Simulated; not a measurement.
# Ca3MgF8: the cell at several levels of theory, part 3 of 3

The system is Ca3MgF8 built on the fluorite host prototype, a generated structure that needn't be the ground state.

Plane waves.

### 4 PBEsol: cell and atoms

Start: the result of step 2.

Contents of input.yaml:

```yaml
crystal:
  lattice:
    - [3.7805470251, -5.3961200205, 0.0]
    - [3.7805470251, 5.3961200205, 0.0]
    - [0.0, 0.0, 3.8402554426]
  atoms:
    - { symbol: Ca, position: [0.0, 0.5, 0.0] }
    - { symbol: F, position: [0.3851906373, 0.1436925949, 0.5] }
    - { symbol: F, position: [0.1436925949, 0.3851906373, 0.5] }
    - { symbol: Mg, position: [0.5, 0.5, 0.5] }
    - { symbol: F, position: [0.8746399842, 0.1253600158, 0.0] }
    - { symbol: F, position: [0.6168035246, 0.3831964754, 0.0] }
    - { symbol: Ca, position: [0.0, 0.0, 0.5] }
    - { symbol: F, position: [0.3831964754, 0.6168035246, 0.0] }
    - { symbol: F, position: [0.1253600158, 0.8746399842, 0.0] }
    - { symbol: Ca, position: [0.5, 0.0, 0.0] }
    - { symbol: F, position: [0.8563074051, 0.6148093627, 0.5] }
    - { symbol: F, position: [0.6148093627, 0.8563074051, 0.5] }
kpoints:
  mp_grid: { grid: [4, 4, 6] }
hamiltonian:
  xc: pbesol
scf:
  occupations: { method: fermi_dirac, width: 0.02 }
relax:
  f_tol: 0.005
  cell: {}
```

Standard output:

```text
Engine: dft, x86_64-unknown-linux-gnu
Pseudopotentials: kind: paw
Pseudopotential: Ca, paw, valence charge 10, recommended cutoff 420 eV (normal), Ca.paw
Pseudopotential: F, paw, valence charge 7, recommended cutoff 420 eV (normal), F.paw
Pseudopotential: Mg, paw, valence charge 10, recommended cutoff 420 eV (normal), Mg.paw
Functional definition: PBEsol
  exchange = pbesol_x
  correlation = pbesol_c
Crystal: 12 atoms, lattice volume = 156.685 Å³
Basis set: ecut = 420 eV, 3043 PW (Γ), exchange–correlation on 90×90×54 points (8 copies of the dense FFT grid, shifted against one another)
Bands: 60, of which v1, the nominal top of the filled ones, is band 48 counted from 1 (47 counted from 0)
Symmetry: 8 space group operations
Space group: Cmmm (ITA 65), of the structure as read, at distance tolerance 5.4e-5 Å
k-points: 28 of 96
Non-local potential: Ca, projectors of the file, l = 0: 3, l = 1: 2, l = 2: 2
Non-local potential: F, projectors of the file, l = 0: 2, l = 1: 2, l = 2: 1
Non-local potential: Mg, projectors of the file, l = 0: 3, l = 1: 2, l = 2: 1
PAW form: soft (Blöchl's): semilocal exchange-correlation on the pseudo side does not see the compensation charge
PAW frozen core: Ca, regenerated for the run's functional, and the local potential with it (the file was generated under x = pbe(κ = 0.804, μ = 0.2195149727645171), c = pbe(β = 0.06672455060314922))
PAW frozen core: F, regenerated for the run's functional, and the local potential with it (the file was generated under x = pbe(κ = 0.804, μ = 0.2195149727645171), c = pbe(β = 0.06672455060314922))
PAW frozen core: Mg, regenerated for the run's functional, and the local potential with it (the file was generated under x = pbe(κ = 0.804, μ = 0.2195149727645171), c = pbe(β = 0.06672455060314922))
PAW one-centre angular grid: Ca, 110 points (default); XC on 64 Gauss nodes
PAW one-centre angular grid: F, 110 points (default); XC on 64 Gauss nodes
PAW one-centre angular grid: Mg, 110 points (default); XC on 64 Gauss nodes
Initial density: superposition of atomic densities (neutral atoms: chi_scale 0, normalization atom), corrected by the library's trained network
Initial wavefunctions: pseudopotential atomic-orbital guess
Functional: x = pbesol(κ = 0.804, μ = 0.12345679012345678), c = pbesol(β = 0.046)
SCF iter   1: F=—  HF=-13719.867015 eV  |F-HF|=—  |Δ(HF+E_count)|=         —  Δρ=1.41e-2  dr2=1.95e-1  ethr=1.77e-3  ⟨swp⟩=10.1  Hψ=8743  notcnv=0  defer=3
preconditioner: auto → Resta (q_TF=auto, 2.514 Å⁻¹)  ε∞=3.4  [insulator: Δε(μ)=6.185 eV  Ē_g=17.489 eV  σ=0.020 eV  W_gap=1.00  n_scr=36 (ndim 8)  ℏωp=26.9 eV  f_vac=0.108  D(μ)=0.00/eV (n_scr^D=0)  ε∞_Penn≈3.4]
SCF iter   2: F=—  HF=-13719.809858 eV  |F-HF|=—  |Δ(HF+E_count)|=   5.72e-2  Δρ=2.54e-3  dr2=3.89e-3  ethr=2.03e-4  ⟨swp⟩=2.0  Hψ=3080  notcnv=0  defer=224
SCF iter   3: F=—  HF=-13719.809470 eV  |F-HF|=—  |Δ(HF+E_count)|=   3.88e-4  Δρ=9.64e-4  dr2=9.25e-4  ethr=4.05e-6  ⟨swp⟩=2.9  Hψ=2809  notcnv=0  defer=224
SCF iter   4: F=—  HF=-13719.809316 eV  |F-HF|=—  |Δ(HF+E_count)|=   1.54e-4  Δρ=2.20e-4  dr2=5.44e-5  ethr=9.64e-7  ⟨swp⟩=2.0  Hψ=2799  notcnv=0  defer=224
SCF iter   5: F=—  HF=-13719.809708 eV  |F-HF|=—  |Δ(HF+E_count)|=   3.92e-4  Δρ=6.25e-5  dr2=4.61e-6  ethr=5.67e-8  ⟨swp⟩=2.0  Hψ=2949  notcnv=0  defer=224
SCF iter   6: F=—  HF=-13719.809710 eV  |F-HF|=—  |Δ(HF+E_count)|=   1.11e-6  Δρ=2.52e-5  dr2=7.91e-7  ethr=4.80e-9  ⟨swp⟩=2.0  Hψ=2604  notcnv=0  defer=224
SCF iter   7: F=-13719.809711 eV  HF=-13719.809710 eV  |F-HF|=1.64e-7  |Δ(HF+E_count)|=   8.19e-7  Δρ=5.40e-6  dr2=7.01e-8  ethr=1.04e-10  ⟨swp⟩=3.0  Hψ=6358  notcnv=0
SCF 1 converged in 7 iterations: F = -13719.809711 eV  dr2 = 7.01e-8
relax step   1: F+E_penalty+E_count = -13719.80971052 eV  Δ(F+E_penalty+E_count) = +0.000e0 eV  max|allowed force component| = 4.829e-2 eV/Å  Δτ_max = 0.0000 Å  P = -3.857 GPa  Ω = 156.685 Å³  (7 SCF iters, dr2 threshold 1.00e-7 eV, accepted)
Crystal: 12 atoms, lattice volume = 151.097 Å³
Basis set: ecut = 420 eV, 2961 PW (Γ), exchange–correlation on 90×90×54 points (8 copies of the dense FFT grid, shifted against one another)
Initial density: handed on by an earlier stage of this run
Initial wavefunctions: those handed on with the density
iter 1 solved again at ethr=2.47e-5 eV; its pass at ethr=3.10e-3 eV (dr2=2.37e-2 eV) is discarded
SCF iter   1: F=—  HF=-13719.919808 eV  |F-HF|=—  |Δ(HF+E_count)|=         —  Δρ=3.20e-3  dr2=2.39e-2  ethr=2.47e-5  ⟨swp⟩=3.1  Hψ=7551  notcnv=0
preconditioner: auto → Resta (q_TF=auto, 2.530 Å⁻¹)  ε∞=3.4  [insulator: Δε(μ)=6.505 eV  Ē_g=17.744 eV  σ=0.020 eV  W_gap=1.00  n_scr=36 (ndim 8)  ℏωp=27.4 eV  f_vac=0.096  D(μ)=0.00/eV (n_scr^D=0)  ε∞_Penn≈3.4]
SCF iter   2: F=—  HF=-13719.912898 eV  |F-HF|=—  |Δ(HF+E_count)|=   6.91e-3  Δρ=1.87e-3  dr2=6.50e-3  ethr=2.47e-5  ⟨swp⟩=3.2  Hψ=2820  notcnv=0
SCF iter   3: F=—  HF=-13719.911341 eV  |F-HF|=—  |Δ(HF+E_count)|=   1.56e-3  Δρ=8.36e-4  dr2=1.28e-3  ethr=6.77e-6  ⟨swp⟩=2.3  Hψ=3002  notcnv=0
SCF iter   4: F=—  HF=-13719.910772 eV  |F-HF|=—  |Δ(HF+E_count)|=   5.68e-4  Δρ=2.40e-4  dr2=1.01e-4  ethr=1.33e-6  ⟨swp⟩=2.0  Hψ=2738  notcnv=0
SCF iter   5: F=—  HF=-13719.911230 eV  |F-HF|=—  |Δ(HF+E_count)|=   4.58e-4  Δρ=6.45e-5  dr2=7.05e-6  ethr=1.05e-7  ⟨swp⟩=2.0  Hψ=2772  notcnv=0
SCF iter   6: F=—  HF=-13719.911250 eV  |F-HF|=—  |Δ(HF+E_count)|=   1.91e-5  Δρ=4.21e-5  dr2=1.61e-6  ethr=1.25e-9  ⟨swp⟩=4.0  Hψ=5684  notcnv=0
SCF iter   7: F=-13719.911250 eV  HF=-13719.911250 eV  |F-HF|=1.75e-7  |Δ(HF+E_count)|=   4.88e-7  Δρ=1.34e-5  dr2=1.58e-7  ethr=1.25e-9  ⟨swp⟩=4.0  Hψ=5577  notcnv=0
SCF 2 converged in 7 iterations: F = -13719.911250 eV  dr2 = 1.58e-7
relax step   2: F+E_penalty+E_count = -13719.91125028 eV  Δ(F+E_penalty+E_count) = -1.015e-1 eV  max|allowed force component| = 9.313e-2 eV/Å  Δτ_max = 0.0130 Å  P = -0.599 GPa  Ω = 151.097 Å³  energy of the carried Pulay correction = +2.346e-2 eV  (7 SCF iters, dr2 threshold 1.20e-6 eV, accepted)
Crystal: 12 atoms, lattice volume = 150.029 Å³
Basis set: ecut = 420 eV, 2933 PW (Γ), exchange–correlation on 90×90×54 points (8 copies of the dense FFT grid, shifted against one another)
iter 1 solved again at ethr=1.18e-6 eV; its pass at ethr=3.10e-3 eV (dr2=1.13e-3 eV) is discarded
SCF iter   1: F=—  HF=-13719.920418 eV  |F-HF|=—  |Δ(HF+E_count)|=         —  Δρ=1.21e-3  dr2=1.28e-3  ethr=1.18e-6  ⟨swp⟩=2.3  Hψ=7610  notcnv=0
preconditioner: auto → Resta (q_TF=auto, 2.533 Å⁻¹)  ε∞=3.4  [insulator: Δε(μ)=6.604 eV  Ē_g=17.842 eV  σ=0.020 eV  W_gap=1.00  n_scr=36 (ndim 8)  ℏωp=27.5 eV  f_vac=0.099  D(μ)=0.00/eV (n_scr^D=0)  ε∞_Penn≈3.4]
SCF iter   2: F=—  HF=-13719.920060 eV  |F-HF|=—  |Δ(HF+E_count)|=   3.58e-4  Δρ=6.31e-4  dr2=3.18e-4  ethr=1.18e-6  ⟨swp⟩=2.0  Hψ=2247  notcnv=0
SCF iter   3: F=—  HF=-13719.920074 eV  |F-HF|=—  |Δ(HF+E_count)|=   1.43e-5  Δρ=2.00e-4  dr2=4.35e-5  ethr=3.32e-7  ⟨swp⟩=2.0  Hψ=2352  notcnv=0
SCF iter   4: F=—  HF=-13719.920073 eV  |F-HF|=—  |Δ(HF+E_count)|=   1.55e-6  Δρ=5.94e-5  dr2=6.40e-6  ethr=4.53e-8  ⟨swp⟩=2.0  Hψ=2739  notcnv=0
SCF iter   5: F=-13719.920078 eV  HF=-13719.920077 eV  |F-HF|=8.13e-7  |Δ(HF+E_count)|=   4.53e-6  Δρ=1.60e-5  dr2=4.93e-7  ethr=1.25e-9  ⟨swp⟩=4.0  Hψ=5619  notcnv=0
SCF 3 converged in 5 iterations: F = -13719.920078 eV  dr2 = 4.93e-7
relax step   3: F+E_penalty+E_count = -13719.92007810 eV  Δ(F+E_penalty+E_count) = -8.828e-3 eV  max|allowed force component| = 1.674e-2 eV/Å  Δτ_max = 0.0109 Å  P = +0.031 GPa  Ω = 150.029 Å³  energy of the carried Pulay correction = +2.804e-2 eV  (5 SCF iters, dr2 threshold 1.20e-6 eV, accepted)
[... 9 lines left out ...]
relax step   4: F+E_penalty+E_count = -13719.92002252 eV  Δ(F+E_penalty+E_count) = +5.558e-5 eV  max|allowed force component| = 5.589e-3 eV/Å  Δτ_max = 0.0023 Å  P = +0.008 GPa  Ω = 150.065 Å³  energy of the carried Pulay correction = +2.788e-2 eV  (5 SCF iters, dr2 threshold 1.75e-8 eV, accepted)
[... 9 lines left out ...]
relax step   5: F+E_penalty+E_count = -13719.91998250 eV  Δ(F+E_penalty+E_count) = +4.002e-5 eV  max|allowed force component| = 1.905e-4 eV/Å  Δτ_max = 0.0006 Å  P = +0.000 GPa  Ω = 150.076 Å³  energy of the carried Pulay correction = +2.784e-2 eV  (5 SCF iters, dr2 threshold 1.95e-9 eV, accepted)
[... 10 lines left out ...]
relax step   6: F+E_penalty+E_count = -13719.89899032 eV  Δ(F+E_penalty+E_count) = +2.099e-2 eV  max|allowed force component| = 3.172e-4 eV/Å  Δτ_max = 0.0000 Å  P = -0.316 GPa  Ω = 150.076 Å³  stress off target by 3.25e-1 GPa  SCF on the basis re-selected at this cell (its energy is not comparable with the rows above)  (7 SCF iters)
[... 10 lines left out ...]
relax step   7: F+E_penalty+E_count = -13719.90152689 eV  Δ(F+E_penalty+E_count) = -2.537e-3 eV  max|allowed force component| = 3.040e-4 eV/Å  Δτ_max = 0.0004 Å  P = -0.007 GPa  Ω = 149.593 Å³  energy of the carried Pulay correction = +2.048e-3 eV  (5 SCF iters, dr2 threshold 2.64e-7 eV, accepted)
iter 1 solved again at ethr=1.29e-7 eV; its pass at ethr=3.10e-3 eV (dr2=1.24e-4 eV) is discarded
SCF iter   1: F=—  HF=-13719.899265 eV  |F-HF|=—  |Δ(HF+E_count)|=         —  Δρ=3.99e-5  dr2=4.75e-7  ethr=1.29e-7  ⟨swp⟩=3.1  Hψ=13384  notcnv=0
preconditioner: auto → Resta (q_TF=auto, 2.534 Å⁻¹)  ε∞=3.4  [insulator: Δε(μ)=6.635 eV  Ē_g=17.870 eV  σ=0.020 eV  W_gap=1.00  n_scr=36 (ndim 8)  ℏωp=27.5 eV  f_vac=0.099  D(μ)=0.00/eV (n_scr^D=0)  ε∞_Penn≈3.4]
SCF iter   2: F=—  HF=-13719.899559 eV  |F-HF|=—  |Δ(HF+E_count)|=   2.94e-4  Δρ=1.82e-5  dr2=1.47e-7  ethr=4.95e-10  ⟨swp⟩=2.5  Hψ=3058  notcnv=0
SCF iter   3: F=—  HF=-13719.899559 eV  |F-HF|=—  |Δ(HF+E_count)|=   8.80e-8  Δρ=8.71e-6  dr2=3.73e-8  ethr=1.53e-10  ⟨swp⟩=2.0  Hψ=2928  notcnv=0
SCF iter   4: F=—  HF=-13719.899559 eV  |F-HF|=—  |Δ(HF+E_count)|=   5.40e-8  Δρ=5.22e-6  dr2=1.62e-8  ethr=3.88e-11  ⟨swp⟩=2.0  Hψ=2828  notcnv=0
SCF iter   5: F=—  HF=-13719.899559 eV  |F-HF|=—  |Δ(HF+E_count)|=   1.06e-8  Δρ=1.04e-6  dr2=1.58e-9  ethr=1.68e-11  ⟨swp⟩=2.0  Hψ=2828  notcnv=0
SCF iter   6: F=—  HF=-13719.899559 eV  |F-HF|=—  |Δ(HF+E_count)|=   3.85e-9  Δρ=5.52e-7  dr2=3.42e-10  ethr=1.65e-12  ⟨swp⟩=2.0  Hψ=2394  notcnv=0
SCF iter   7: F=-13719.899559 eV  HF=-13719.899559 eV  |F-HF|=2.55e-11  |Δ(HF+E_count)|=  7.46e-10  Δρ=1.18e-7  dr2=2.01e-11  ethr=1.00e-12  ⟨swp⟩=4.8  Hψ=6117  notcnv=0
SCF 8 converged in 7 iterations: F = -13719.899559 eV  dr2 = 2.01e-11
relax step   8: F+E_penalty+E_count = -13719.89955934 eV  Δ(F+E_penalty+E_count) = +1.968e-3 eV  max|allowed force component| = 3.408e-4 eV/Å  Δτ_max = 0.0000 Å  P = -0.024 GPa  Ω = 149.593 Å³  stress off target by 3.22e-2 GPa  SCF on the basis re-selected at this cell (its energy is not comparable with the rows above)  (7 SCF iters)
basis re-selected at this cell: Δ(F+E_penalty+E_count) = +1.968e-3 eV, ΔP = -0.017 GPa vs the last step (what re-selecting the basis moved, of the pressure what is left beyond the Pulay correction that the steps carried, after the strain that the cell walked since its last selection, with what the two solves' SCF thresholds leave and, on support functions, any second-order correction that the steps lacked; it is no measure of the basis error at this ecutwfc). This SCF's stress stands 3.22e-2 GPa from its target on what of the cell is left free (relax.cell.stress_tol is 5.00e-2 GPa) and its largest allowed force component is 3.41e-4 eV/Å (relax.f_tol is 5.00e-3 eV/Å): within both
SCF converged after 7 iterations
Free energy (F): -13719.899559 eV
Harris-Foulkes:  -13719.899559 eV  (|F-HF|=2.55e-11)
Internal energy: -13719.899559 eV  (E = F + TS)
E sigma→0 (E₀):  -13719.899559 eV
Fermi energy:    7.058418 eV
--- Per-component energies (eV) ---
  E_band       = -929.226440
  E_kinetic    = 2570.884828
  E_local      = -7839.028231  (includes V_loc(G=0)·N_el)
  E_nonlocal   = 879.218701
  E_hartree    = 2789.352057
  E_xc         = -1071.927119
  E_vxc        = -1368.461437  (∫ρ·V_xc dr)
  E_paw        = -4342.626317  (= ΣΔE_a)
  E_vpaw       = -750.560439  (= ΣTr[D̂ρ^β])
  E_aug_tail   = 0.016286  (compensation charges beyond the density's cutoff)
  E_ewald      = -6706.544551
  E_core_change = 0.754786  (= ΣΔE_core)
  E_smearing   = -0.000000  (= −TS)
  E_closure    = -0.000000  (closes the sum)
  Σ components = -13719.899559   (vs F -13719.899559, Δ=0.00e0)
--- Forces (eV/Å), atoms counted from 1 ---
  atom   1  Ca     0.00000000    -0.00000000     0.00000000
  atom   2  F      0.00034076     0.00001673     0.00000000
  atom   3  F      0.00034076    -0.00001673     0.00000000
  atom   4  Mg     0.00000000     0.00000000     0.00000000
  atom   5  F      0.00000000     0.00018605     0.00000000
  atom   6  F      0.00000000    -0.00006993     0.00000000
  atom   7  Ca    -0.00000000     0.00000000     0.00000000
  atom   8  F      0.00000000     0.00006993     0.00000000
  atom   9  F      0.00000000    -0.00018605     0.00000000
  atom  10  Ca    -0.00000000     0.00000000     0.00000000
  atom  11  F     -0.00034076     0.00001673     0.00000000
  atom  12  F     -0.00034076    -0.00001673     0.00000000
  max |Σ_I F_I| component: 0.00e0 eV/Å
--- Stress (GPa, compression-positive) ---
       -0.018434       0.000000       0.000000
        0.000000      -0.020301       0.000000
        0.000000       0.000000      -0.032213
  P = ⅓ Tr σ = -0.0236 GPa (-0.236 kbar)
--- Band table (eV; the first three rows and the last of 28) ---
  k-point 0: bands = ["-67.7957", "-34.7442", "-34.7381", "-34.7329", "-32.3167", "-32.0796", "-32.0633", "-17.0486", "-16.6729", "-16.5186", "-16.3790", "-16.3436", "-16.0553", "-15.7041", "-15.4311", "-13.4569", "-13.3355", "-13.3186", "-13.2156", "-13.1980", "-13.1923", "-12.8446", "-12.7058", "-12.5592", "0.3075", "1.0622", "1.1146", "1.1356", "1.4306", "1.4490", "1.7398", "1.8331", "1.8535", "1.8788", "1.9226", "1.9860", "1.9877", "2.2250", "2.2404", "2.4470", "2.4707", "2.6416", "3.2288", "3.2567", "3.2956", "3.3164", "3.4050", "3.7147", "10.3703", "11.7697", "12.7013", "12.7090", "13.0077", "13.1249", "13.2964", "13.5975", "13.6993", "13.8324", "14.0937", "14.4934"]
  k-point 1: bands = ["-67.7957", "-34.7440", "-34.7381", "-34.7339", "-32.3119", "-32.0763", "-32.0595", "-16.9836", "-16.7353", "-16.4791", "-16.4186", "-16.3331", "-16.1524", "-15.7564", "-15.4925", "-13.3558", "-13.3355", "-13.3076", "-13.2181", "-13.1059", "-13.0857", "-12.9141", "-12.7214", "-12.6324", "0.4340", "1.0128", "1.2038", "1.2115", "1.3203", "1.4042", "1.4527", "1.4874", "1.5352", "1.7991", "1.9538", "2.1643", "2.1726", "2.4013", "2.5110", "2.5207", "2.5953", "2.7972", "3.1294", "3.2259", "3.2483", "3.2510", "3.4159", "3.6836", "10.8636", "11.9317", "12.4759", "12.5498", "12.7921", "13.2292", "13.3364", "13.4030", "13.7479", "13.8068", "14.1455", "14.1522"]
  k-point 2: bands = ["-67.7956", "-34.7437", "-34.7380", "-34.7359", "-32.3023", "-32.0698", "-32.0518", "-16.8690", "-16.8401", "-16.5578", "-16.3957", "-16.3292", "-16.2009", "-15.8249", "-15.6720", "-13.3838", "-13.2852", "-13.2181", "-13.1160", "-13.0622", "-12.9360", "-12.8895", "-12.8087", "-12.7305", "0.5826", "0.8562", "0.9155", "1.1644", "1.1965", "1.2847", "1.4106", "1.6936", "1.6989", "1.7739", "2.0065", "2.1495", "2.2282", "2.3747", "2.3808", "2.5729", "2.5802", "2.7223", "3.2382", "3.2533", "3.3914", "3.4008", "3.4708", "3.6334", "11.8777", "11.9782", "12.3054", "12.3274", "12.9630", "13.0783", "13.4541", "13.6390", "13.7479", "13.7942", "13.8042", "13.8209"]
  k-point 27: bands = ["-67.7956", "-34.7435", "-34.7379", "-34.7369", "-32.2974", "-32.0664", "-32.0480", "-17.1862", "-16.7313", "-16.5009", "-16.4271", "-16.1947", "-16.1162", "-15.9443", "-15.5573", "-13.4473", "-13.3805", "-13.3771", "-13.2754", "-13.1717", "-12.8765", "-12.7682", "-12.6872", "-12.5297", "0.1172", "0.4950", "1.2350", "1.3926", "1.5222", "1.6453", "1.7065", "1.7384", "1.7388", "1.8163", "1.8928", "1.9577", "1.9930", "2.1484", "2.3890", "2.5096", "2.5512", "2.6035", "3.1670", "3.2990", "3.3132", "3.3816", "3.6554", "3.7352", "11.3685", "11.9908", "13.0161", "13.0540", "13.2504", "13.3520", "13.4623", "13.5205", "13.7130", "14.0322", "14.1018", "14.4405"]
--- Relaxed structure (6 steps of the walk, 6 accepted, 2 SCFs on fresh bases) ---
  F+E_penalty+E_count = -13719.89955934 eV   max|allowed force component| = 3.408e-4 eV/Å   (the final SCF, on the basis selected at the relaxed cell)
  cell:  # Å, volume = 149.5934 Å³
    - [3.726334982761367, -5.314282050690083, 0.0]
    - [3.726334982761367, 5.314282050690083, 0.0]
    - [0.0, 0.0, 3.7770766733600833]
  atoms:
    - { symbol: Ca, position: [0.0, 0.5, 0.0] }
    - { symbol: F, position: [0.3847856680660179, 0.14311111202623916, 0.5] }
    - { symbol: F, position: [0.14311111202623916, 0.3847856680660179, 0.5] }
    - { symbol: Mg, position: [0.5, 0.5, 0.5] }
    - { symbol: F, position: [0.8746441196025699, 0.12535588039743006, 0.0] }
    - { symbol: F, position: [0.6167559185668309, 0.3832440814331691, 0.0] }
    - { symbol: Ca, position: [7.999727109928309e-20, 5.38354812689235e-20, 0.5] }
    - { symbol: F, position: [0.3832440814331691, 0.6167559185668309, 0.0] }
    - { symbol: F, position: [0.12535588039743006, 0.8746441196025699, 0.0] }
    - { symbol: Ca, position: [0.5, 0.0, 0.0] }
    - { symbol: F, position: [0.856888887973761, 0.6152143319339821, 0.5] }
    - { symbol: F, position: [0.6152143319339821, 0.856888887973761, 0.5] }
```

It took 23 s on 1 × NVIDIA H100 80GB HBM3 with 2 threads of AMD EPYC 7R13 (Zen 3), shared host; peak host memory 1.2 GiB.

The path of the relaxation:

```
step  energy change (meV/atom)  largest force (eV/Å)  pressure (GPa)  volume (Å³/atom)
   1                       0.0                0.0483           -3.86            13.057
   2                      -8.5                0.0931           -0.60            12.591
   3                      -9.2                0.0167            0.03            12.502
   4                      -9.2                0.0056            0.01            12.505
   5                      -9.2                0.0002            0.00            12.506
   6                      -7.4                0.0003           -0.32            12.506
   7                      -7.7                0.0003           -0.01            12.466
   8                      -7.5                0.0003           -0.02            12.466
```

Steps 6, 8 solve the same cell on a plane-wave basis chosen anew, so the energy can jump there without a move.

The table lists every geometry solved, with passes on a fresh basis, whose energies don't compare exactly with the rows above.

```
                       before   after   change
                a (Å)   7.561   7.453  -1.43 %
                b (Å)  10.792  10.629  -1.52 %
                c (Å)   3.840   3.777  -1.65 %
     volume (Å³/atom)  13.057  12.466  -4.53 %
shortest distance (Å)   2.207   2.178  -1.30 %
          space group    Cmmm    Cmmm     same
```

### 5 All levels compared

The summary covers parts 1 to 3.

| level | a (Å) | b (Å) | c (Å) | volume (Å³/atom) | space group | SCF geometries |
| --- | --- | --- | --- | --- | --- | --- |
| PBE | 7.561 | 10.792 | 3.840 | 13.057 | Cmmm | 9 |
| r2SCAN | 7.461 | 10.650 | 3.786 | 12.536 | Cmmm | 6 |
| PBEsol | 7.453 | 10.629 | 3.777 | 12.466 | Cmmm | 8 |

What this shows: From the start to the first minimum the volume moved by +0.4 %. PBEsol gives the smallest cell and PBE the largest; they differ by 4.7 % in volume, a mean of 1.6 % in length.
